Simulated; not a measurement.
# ThSi2 (I4_1/amd): from the first guess to the electronic structure, part 2 of 2

Task: find the zero-pressure cell of ThSi2 (I4_1/amd) and describe its electrons.

DFT PBE, scalar-relativistic, plane waves, PAW. Earlier steps stand in the parts before.

**8. Next volume: 20.570 Å³/atom, shape and atoms relaxed**

File input.yaml:

```yaml
crystal:
  lattice:
    - [-2.0662427791, 2.0662427791, 7.2271735754]
    - [2.0662427791, -2.0662427791, 7.2271735754]
    - [2.0662427791, 2.0662427791, -7.2271735754]
  atoms:
    - { symbol: Th, position: [0.0, 0.0, 0.0] }
    - { symbol: Th, position: [0.75, 0.25, 0.5] }
    - { symbol: Si, position: [0.4167564731, 0.4167564731, 0.0] }
    - { symbol: Si, position: [0.1667564731, 0.6667564731, 0.5] }
    - { symbol: Si, position: [0.3332435269, 0.8332435269, 0.5] }
    - { symbol: Si, position: [0.5832435269, 0.5832435269, 0.0] }
basis:
  ecutwfc: 420
  ecutrho_ratio: 4
kpoints:
  mp_grid: { grid: [10, 10, 10] }
hamiltonian:
  xc: pbe
scf:
  occupations: { method: gaussian, width: 0.05 }
output:
  forces: true
  stress: true
  eigenvalues: true
relax:
  f_tol: 0.01
  max_steps: 40
  cell: { stress_tol: 0.1, fix: [volume] }
```

On the command line:

```bash
> dft run input.yaml --threads 4 --pin off --max-ram 8192MiB --backend cpu --events-out ev --progress --plain --runs-dir out
```

The log of the run (excerpt; [...] marks lines left out):

```text
Warning: RAYON_NUM_THREADS=4 ignored (pool sized by the plan → 4); use --threads N
[...]
Pseudopotentials: kind: paw
Pseudopotential: Th, paw, valence charge 12, recommended cutoff 420 eV (normal), Th.paw
Pseudopotential: Si, paw, valence charge 4, recommended cutoff 420 eV (normal), Si.paw
Functional definition: PBE
[...]
Crystal: 6 atoms, lattice volume = 123.422 Å³
Basis set: ecut = 420 eV, 2405 PW (Γ), FFT grids on a1+a3, a2+a3, a3, exchange–correlation on 60×60×108 points (8 copies of the dense FFT grid, shifted against one another)
Bands: 26, of which v1, the nominal top of the filled ones, is band 20 counted from 1 (19 counted from 0)
Symmetry: 16 space group operations
Space group: I41/amd (ITA 141), of the structure as read, at distance tolerance 5.0e-5 Å
k-points: 102 of 1000
[...]
       -0.026784       0.000000       0.000000
        0.000000      -0.026784       0.000000
        0.000000       0.000000       0.053707
  P = ⅓ Tr σ = 0.0000 GPa (0.000 kbar)
--- Band table (eV; the first three rows and the last of 102) ---
[... band rows left out ...]
[...]
--- Relaxed structure (1 steps of the walk, 1 accepted, 1 SCFs on fresh bases) ---
  F+E_penalty+E_count = -29014.23776318 eV   max|allowed force component| = 8.250e-3 eV/Å   (the final SCF, on the basis selected at the relaxed cell)
  cell:  # Å, volume = 123.4216 Å³
    - [-2.0662427791, 2.0662427791, 7.2271735754]
    - [2.0662427791, -2.0662427791, 7.2271735754]
    - [2.0662427791, 2.0662427791, -7.2271735754]
  atoms:
    - { symbol: Th, position: [0.0, 0.0, 0.0] }
    - { symbol: Th, position: [0.7500000000000001, 0.24999999999999994, 0.5000000000000001] }
    - { symbol: Si, position: [0.4167564731, 0.4167564731, 0.0] }
    - { symbol: Si, position: [0.16675647310000008, 0.6667564731, 0.5] }
    - { symbol: Si, position: [0.3332435269, 0.8332435269000001, 0.5000000000000001] }
    - { symbol: Si, position: [0.5832435269, 0.5832435269, 0.0] }
```

Wall time 14 s (4 threads of Arm Neoverse V1, shared host); peak memory 0.64 GiB.

The steps of the relaxation:

```csv
step,energy from step 1 (meV/atom),largest force component (eV/Å),pressure (GPa),volume (Å³/atom)
1,0.0,0.008,0.00,20.570
2,0.0,0.008,0.00,20.570
```

Step 1 is the start. Step 2 repeats the geometry before it on a plane-wave basis chosen anew for the final cell, which leaves the energy as it was.

Read off: volume 20.570 Å³/atom, pressure 0.00 GPa, a metal on this mesh.

**9. The volume search in one table**

```csv
step,level,mesh,relaxed,volume (Å³/atom),pressure (GPa)
2,PBE,6×6×6,nothing,21.980,-6.21
3,PBE,6×6×6,"shape, atoms",21.980,-6.21
4,PBE,6×6×6,"shape, atoms",21.071,-2.53
5,PBE,6×6×6,"shape, atoms",20.552,-0.01
6,PBE,10×10×10,"shape, atoms",20.552,0.10
7,PBE,10×10×10,"shape, atoms",20.634,-0.33
8,PBE,10×10×10,"shape, atoms",20.570,0.00
```

How the cell compares, before and after:

| cell as typed | before | after | change |
| --- | --- | --- | --- |
| a (Å) | 7.945 | 7.796 | -1.9 % |
| b (Å) | 7.945 | 7.796 | -1.9 % |
| c (Å) | 7.945 | 7.796 | -1.9 % |
| α (°) | 149.10 | 149.26 | +0.16° |
| β (°) | 149.10 | 149.26 | +0.16° |
| γ (°) | 44.27 | 44.03 | -0.24° |
| volume (Å³/atom) | 21.980 | 20.570 | -6.4 % |
| shortest distance (Å) | 2.444 | 2.393 | -2.1 % |
| space group | I4_1/amd | I4_1/amd | same |

**10. Bands and density of states at the final cell**

Edit input.yaml of step 8 so:

```diff
@@ -17,2 +17,9 @@
   mp_grid: { grid: [10, 10, 10] }
+  band_path:
+    path:
+      - [[0.0, 0.0, 0.0], [0.0, 0.0, 0.5], [0.25, 0.25, 0.25], [0.0, 0.5, 0.0], [0.0, 0.0, 0.0], [0.5, 0.5, -0.5], [0.27043458, 0.72956542, -0.27043458]]
+      - [[-0.27043458, 0.27043458, 0.27043458], [0.0, 0.0, 0.0]]
+      - [[0.0, 0.0, 0.5], [-0.04086916, 0.04086916, 0.5]]
+      - [[0.5, 0.5, -0.04086916], [0.5, 0.5, -0.5]]
+    npoints: 14
 hamiltonian:
@@ -21,2 +28,3 @@
   occupations: { method: gaussian, width: 0.05 }
+  n_extra_bands: 21
 output:
@@ -25,5 +33,9 @@
   eigenvalues: true
-relax:
-  f_tol: 0.01
-  max_steps: 40
-  cell: { stress_tol: 0.1, fix: [volume] }
+  populations: true
+  hubbard: { sites: [{ species: Th, l: f }] }
+  dos: { projected: true, de: 0.02, nscf_kmesh: { grid: [15, 15, 15] } }
+  bader: true
+  write_density: true
+  write_potential: true
+  elf: true
+  volumetric_format: npy
```

On the command line:

```bash
> dft run input.yaml --threads 4 --pin off --max-ram 8192MiB --backend cpu --events-out ev --progress --plain --runs-dir out
```

The log of the run:

```text
Warning: RAYON_NUM_THREADS=4 ignored (pool sized by the plan → 4); use --threads N
basis.fft_grid_basis auto: the FFT boxes are laid along the combinations [[1, -1, 0], [0, 1, 0], [1, 0, 1]] of the cell's own vectors, 5.844, 7.796 and 4.132 Å long. The dense box has 40×54×30 points. Along the cell's own vectors, as sized, it would have 54×54×54, 2.43 times as many. Of the 16 symmetry operations that the crystal satisfies within crystal.symmetry.tolerance (time reversal apart; of a slab, those that keep its plane) the dense box along the cell's own vectors carries 16, and the one as laid loses 14 of those. basis.fft_grid_basis: typed keeps the cell's own vectors: state it where this run's energies or levels are differenced outside the engine with another run's, or held beside a run that keeps those vectors. Those combinations have planes normal to reciprocal vector 3, as the cell's own vectors have. Each planar average written beside output.write_density, output.write_potential has a row for each plane of the box: 30. The volumetric files lie along those combinations, not along the cell's own vectors: a cube or XSF file states them, and fields.json those of NumPy files.
Th: projections on atomic orbitals take those of the free atom [Xe 4f14 5d10] 5f0 6s2 6p6 6d2 7s2, of charge +0.00 (hamiltonian.pseudopotentials.projection_atoms); the dataset's partial waves leave at most 9.8e-5 of an orbital's norm unspanned inside its sphere
scf.n_extra_bands = 21 over 20 filled bands (N_el = 40.0): the run solves 41 bands
Engine: dft, aarch64-unknown-linux-gnu
Pseudopotentials: kind: paw
Pseudopotential: Th, paw, valence charge 12, recommended cutoff 420 eV (normal), Th.paw
Pseudopotential: Si, paw, valence charge 4, recommended cutoff 420 eV (normal), Si.paw
Functional definition: PBE
  parameter kappa = 0.804
  parameter beta = 0.06672455060314922
  exchange = pbe_x(kappa = kappa, mu = beta*pi^2/3)
  correlation = pbe_c(beta = beta)
Crystal: 6 atoms, lattice volume = 123.422 Å³
Basis set: ecut = 420 eV, 2405 PW (Γ), FFT grids on a1−a2, a2, a1+a3, exchange–correlation on 80×108×60 points (8 copies of the dense FFT grid, shifted against one another)
Bands: 41, of which v1, the nominal top of the filled ones, is band 20 counted from 1 (19 counted from 0)
Symmetry: 16 space group operations
Space group: I41/amd (ITA 141), of the structure as read, at distance tolerance 5.0e-5 Å
k-points: 102 of 1000
Non-local potential: Th, projectors of the file, l = 0: 3, l = 1: 2, l = 2: 2, l = 3: 3
Non-local potential: Si, projectors of the file, l = 0: 2, l = 1: 2, l = 2: 2
PAW form: soft (Blöchl's): semilocal exchange-correlation on the pseudo side does not see the compensation charge
PAW one-centre angular grid: Th, 590 points (default); XC on 64 Gauss nodes
PAW one-centre angular grid: Si, 110 points (default); XC on 64 Gauss nodes
Initial density: superposition of atomic densities (neutral atoms: chi_scale 0, normalization atom), corrected by the library's trained network
Initial wavefunctions: pseudopotential atomic-orbital guess
Functional: x = pbe(κ = 0.804, μ = 0.2195149727645171), c = pbe(β = 0.06672455060314922)
SCF iter   1: F=—  HF=-29014.239039 eV  |F-HF|=—  |Δ(HF+E_count)|=         —  Δρ=2.28e-3  dr2=6.27e-3  ethr=1.77e-3  ⟨swp⟩=5.7  Hψ=18636  notcnv=0  defer=176
preconditioner: auto → Kerker (q_TF=auto, 2.261 Å⁻¹)  [metal: Δε(μ)=0.010 eV  Ē_g=11.368 eV  σ=0.050 eV  W_gap=0.11  n_scr=24 (ndim 8)  ℏωp=20.1 eV  f_vac=0.000  D(μ)=4.60/eV (n_scr^D=32)]
SCF iter   2: F=—  HF=-29014.238092 eV  |F-HF|=—  |Δ(HF+E_count)|=   9.47e-4  Δρ=1.37e-3  dr2=2.75e-3  ethr=1.57e-5  ⟨swp⟩=1.9  Hψ=5760  notcnv=0  defer=618
SCF iter   3: F=—  HF=-29014.237757 eV  |F-HF|=—  |Δ(HF+E_count)|=   3.35e-4  Δρ=2.00e-4  dr2=8.16e-5  ethr=6.88e-6  ⟨swp⟩=2.7  Hψ=4265  notcnv=0  defer=618
SCF iter   4: F=—  HF=-29014.237762 eV  |F-HF|=—  |Δ(HF+E_count)|=   4.66e-6  Δρ=9.43e-5  dr2=1.17e-5  ethr=2.04e-7  ⟨swp⟩=2.7  Hψ=4391  notcnv=0  defer=618
SCF iter   5: F=—  HF=-29014.237763 eV  |F-HF|=—  |Δ(HF+E_count)|=   1.27e-6  Δρ=1.65e-5  dr2=3.85e-7  ethr=2.92e-8  ⟨swp⟩=2.5  Hψ=4219  notcnv=0  defer=618
SCF iter   6: F=-29014.237763 eV  HF=-29014.237763 eV  |F-HF|=2.23e-8  |Δ(HF+E_count)|=   7.58e-8  Δρ=4.35e-6  dr2=3.72e-8  ethr=2.50e-10  ⟨swp⟩=13.8  Hψ=29451  notcnv=0
SCF 1 converged in 6 iterations: F = -29014.237763 eV  dr2 = 3.72e-8
NSCF: frozen V_eff on 130 k-points
NSCF: frozen V_eff on 288 k-points
SCF converged after 6 iterations
Free energy (F): -29014.237763 eV
Harris-Foulkes:  -29014.237763 eV  (|F-HF|=2.23e-8)
Internal energy: -29014.231983 eV  (E = F + TS)
E sigma→0 (E₀):  -29014.234873 eV
Entropy (-TS):   -0.005780 eV (-0.963 meV/atom)
Fermi energy:    13.134381 eV
--- Per-component energies (eV) ---
  E_band       = 49.501412
  E_kinetic    = 618.492504
  E_local      = -723.726407  (includes V_loc(G=0)·N_el)
  E_nonlocal   = 421.580552
  E_hartree    = 191.927989
  E_xc         = -1001.873863
  E_vxc        = -546.894899  (∫ρ·V_xc dr)
  E_paw        = -26149.208311  (= ΣΔE_a)
  E_vpaw       = -103.809301  (= ΣTr[D̂ρ^β])
  E_aug_tail   = 0.000025  (compensation charges beyond the density's cutoff)
  E_ewald      = -2371.424472
  E_smearing   = -0.005780  (= −TS)
  E_closure    = 0.000000  (closes the sum)
  Σ components = -29014.237763   (vs F -29014.237763, Δ=0.00e0)
--- Forces (eV/Å), atoms counted from 1 ---
  atom   1  Th     0.00000000    -0.00000000     0.00000000
  atom   2  Th     0.00000000     0.00000000     0.00000000
  atom   3  Si     0.00000000    -0.00000000    -0.00822334
  atom   4  Si    -0.00000000    -0.00000000    -0.00822334
  atom   5  Si     0.00000000    -0.00000000     0.00822334
  atom   6  Si    -0.00000000     0.00000000     0.00822334
  max |Σ_I F_I| component: 1.04e-17 eV/Å
--- Stress (GPa, compression-positive) ---
       -0.026768       0.000000       0.000000
        0.000000      -0.026768       0.000000
        0.000000      -0.000000       0.053958
  P = ⅓ Tr σ = 0.0001 GPa (0.001 kbar)
--- Band table (eV; the first three rows and the last of 102) ---
  k-point 0: bands = ["-26.3432", "-26.3188", "-4.8778", "-4.2376", "-4.2376", "-4.2231", "-4.2231", "-4.1639", "1.3921", "4.2143", "4.5487", "9.5755", "9.5755", "9.6519", "10.1149", "10.6551", "10.6551", "11.6803", "11.8312", "12.1301", "13.0656", "13.7329", "13.7329", "13.8582", "13.8582", "14.5557", "14.8235", "15.5397", "15.5443", "15.7534", "15.7534", "15.8365", "15.8954", "15.9811", "15.9811", "16.0806", "16.5951", "16.5951", "16.6067", "16.8202", "17.2643"]
  k-point 1: bands = ["-26.3399", "-26.3169", "-4.8397", "-4.3049", "-4.2981", "-4.2892", "-4.2648", "-4.1486", "1.6628", "4.1852", "4.7502", "8.7970", "8.8937", "9.6564", "10.0891", "10.8140", "11.0633", "11.8526", "12.0415", "12.2387", "12.8833", "13.2292", "13.6580", "13.9906", "14.0559", "14.6207", "14.9020", "15.5049", "15.5427", "15.6509", "15.6635", "15.7794", "15.9181", "15.9751", "16.0106", "16.1537", "16.4410", "16.5567", "16.7153", "17.0633", "17.1496"]
  k-point 2: bands = ["-26.3312", "-26.3119", "-4.7410", "-4.4734", "-4.4202", "-4.4049", "-4.3681", "-4.1463", "2.3051", "4.1769", "4.9739", "7.9861", "8.1782", "8.9802", "9.7377", "11.0490", "11.3823", "11.8762", "12.2952", "12.3519", "12.5003", "12.8998", "14.2931", "14.4752", "14.7793", "14.8603", "15.0106", "15.3940", "15.5359", "15.5437", "15.5448", "15.6175", "15.9419", "16.0027", "16.1351", "16.4500", "16.5028", "16.8269", "17.1342", "17.3677", "17.5333"]
  k-point 101: bands = ["-26.3310", "-26.3310", "-4.5485", "-4.5485", "-4.2957", "-4.2957", "-4.1635", "-4.1635", "2.3225", "2.3225", "7.0398", "7.0398", "9.5568", "9.5568", "10.4628", "10.4628", "10.6157", "10.6157", "13.0802", "13.0802", "13.5672", "13.5672", "14.3855", "14.3855", "14.7020", "14.7020", "14.8389", "14.8389", "15.6762", "15.6762", "15.7462", "15.7462", "16.1688", "16.1688", "16.2388", "16.2388", "16.2395", "16.2395", "16.8542", "16.8542", "17.1906"]
--- Löwdin populations: 6 sites ---
  site symbol       q [e]
     0     Th     11.8800
     1     Th     11.8800
     2     Si      3.9765
     3     Si      3.9765
     4     Si      3.9765
     5     Si      3.9765
  spilling = 0.008353 (of n_electrons = 40.000000)
--- Bader charges: 6 sites ---
  site symbol  charge [e]  shift [e]
     0     Th      1.5348     0.0000
     1     Th      1.5348     0.0000
     2     Si     -0.7674     0.0000
     3     Si     -0.7674     0.0000
     4     Si     -0.7674     0.0000
     5     Si     -0.7674     0.0000
  estimated error of the sums over rays = 8.1e-4 e
--- Occupation matrices: 2 shells (Löwdin-built; ε = 2.00e-2, provisional) ---
  Th0 f_5F: site group D2d (-42m)
  Th0 f_5F -      Tr n = 0.3302  λ = 0.032 0.032 0.039 0.050 0.055 0.055 0.068  [7× z3 0.14 E(0.57)]
  Th1 f_5F: site group D2d (-42m)
  Th1 f_5F -      Tr n = 0.3302  λ = 0.032 0.032 0.039 0.050 0.055 0.055 0.068  [7× z3 0.14 E(0.57)]
  Tr n, λ and their labels are of the run-group-symmetrised matrices; stabiliser: 32 of 32 elements of G0×{1,Θ} (closed), max defect 2.0e-16 at τ = 4.2e-3
```

It took 47 s on 4 threads of Arm Neoverse V1, shared host; peak memory 1.1 GiB.

In short: volume 20.570 Å³/atom, pressure 0.00 GPa, metallic.

Levels next to the Fermi level at the named points, in eV from the Fermi level:

```csv
point,filled,empty
Γ,-1.30 -1.00 -0.07,0.60 0.60 0.72
X,-2.15 -0.05 -0.05,1.27 1.27 1.92
P,-2.11 -0.06 -0.06,1.51 1.51 1.71
N,-1.72 -1.38 -0.64,0.26 0.45 1.34
M,-2.52 -0.05 -0.05,0.43 0.43 1.25
S,-1.68 -0.92 -0.69,0.07 0.78 1.05
S0,-1.68 -0.92 -0.69,0.07 0.78 1.05
R,-2.16 -0.12 -0.12,1.27 1.27 1.90
G,-2.16 -0.12 -0.12,1.27 1.27 1.90
```

Bands that cross the Fermi level on the path (counted from 0), with the number of crossings: 18: 4, 19: 8, 20: 8, 21: 4.

States per cell in windows of 1 eV (zero at the Fermi level), total and by projection:

```csv
from,to,total,Th 5f,Si 3p,Th 6d,Si 3s
-7,-6,1.15,0.03,0.54,0.13,0.38
-6,-5,0.81,0.02,0.42,0.10,0.20
-5,-4,2.96,0.06,2.05,0.45,0.13
-4,-3,2.90,0.07,1.95,0.54,0.07
-3,-2,4.71,0.14,2.46,1.75,0.09
-2,-1,1.91,0.17,0.65,0.89,0.12
-1,0,3.36,0.70,1.01,1.01,0.40
0,1,4.26,1.58,0.95,1.09,0.26
1,2,8.11,5.25,0.62,1.40,0.21
2,3,14.37,12.23,0.29,1.19,0.36
```

Below -7 eV the file holds 4.7 more states, down to its end at -10 eV.

How the shells are filled (orbitals counted by the eigenvalues of the occupation matrices):

```csv
shell,channel,electrons,over 0.8,0.2 to 0.8,under 0.2
Th 5f (atom 1),each spin,0.33,0,0,7
```

The maps below are laid out on this run's own conventional cell (a, b, c = 4.132, 4.132, 14.454 Å).

Density in a lattice plane of the grid's cell (edges 4.13 and 14.45 Å, at 0.000 of the third edge), which holds Th and Si.

Ten even steps from '0' (0.09 e/Å³) to '9' (1.54 e/Å³):
```
950005
000000
000000
005950
019391
005950
110001
020002
120002
210001
110001
021112
112021
001110
001210
002120
002020
001110
950005
391019
```
Columns run along the first of these edges and rows up along the second, over one cell in 6 and 20 even steps from the bottom left corner. Atoms in the plane (fractional): Th at (0.00, 0.00), Th at (0.50, 0.75), Si at (0.00, 0.42), Si at (0.50, 0.17), Si at (0.50, 0.33), Si at (0.00, 0.58).

ELF in the same plane.

Ten even steps from '0' (0.03) to '9' (0.81):
```
981218
211311
311211
218981
129092
428982
762226
488388
497279
973137
475457
478787
787378
457475
137973
279497
388388
226762
982428
092129
```
Columns run along the first of these edges and rows up along the second, over one cell in 6 and 20 even steps from the bottom left corner. Atoms in the plane (fractional): Th at (0.00, 0.00), Th at (0.50, 0.75), Si at (0.00, 0.42), Si at (0.50, 0.17), Si at (0.50, 0.33), Si at (0.00, 0.58).

Both are smooth fields of the valence electrons: close to the nuclei they are not physical.

Maxima of ELF outside the ion cores: 0.84 beside Si, off the lines to its neighbours, 1.0 Å from Si; 0.76 on the Si–Si line, 1.2 Å from Si.

**11. Results**

The summary covers parts 1 to 2. Changes of volume or cell count from the first structure of part 1.

| quantity | value |
| --- | --- |
| space group | I4_1/amd (No. 141) |
| conventional cell | a = 4.132 Å, b = 4.132 Å, c = 14.454 Å, α = 90.00°, β = 90.00°, γ = 90.00° |
| volume | 20.570 Å³/atom |
| pressure | 0.00 GPa |
| gap | none (metal) |
| states at the Fermi level | 4.7 per eV per cell |
| Bader charges | Th +1.53; Si -0.77 e |
| highest ELF outside the cores | 0.84, about 1.0 Å from Si |

What this shows: From the first run shown, the volume went from 21.98 to 20.57 Å³/atom (-6.4 %) in 7 runs, where the pressure is zero within 0.01 GPa. There is no gap at this level of theory; the largest share of the states at the Fermi level is Th 5f (31 % of the projected weight, then Th 6d with 28 %). The Bader partition leaves Th most positive, at +1.53 e. Spin–orbit coupling is left out, though the cell holds Th; in elements this heavy it can shift levels and gaps by tenths of an eV.
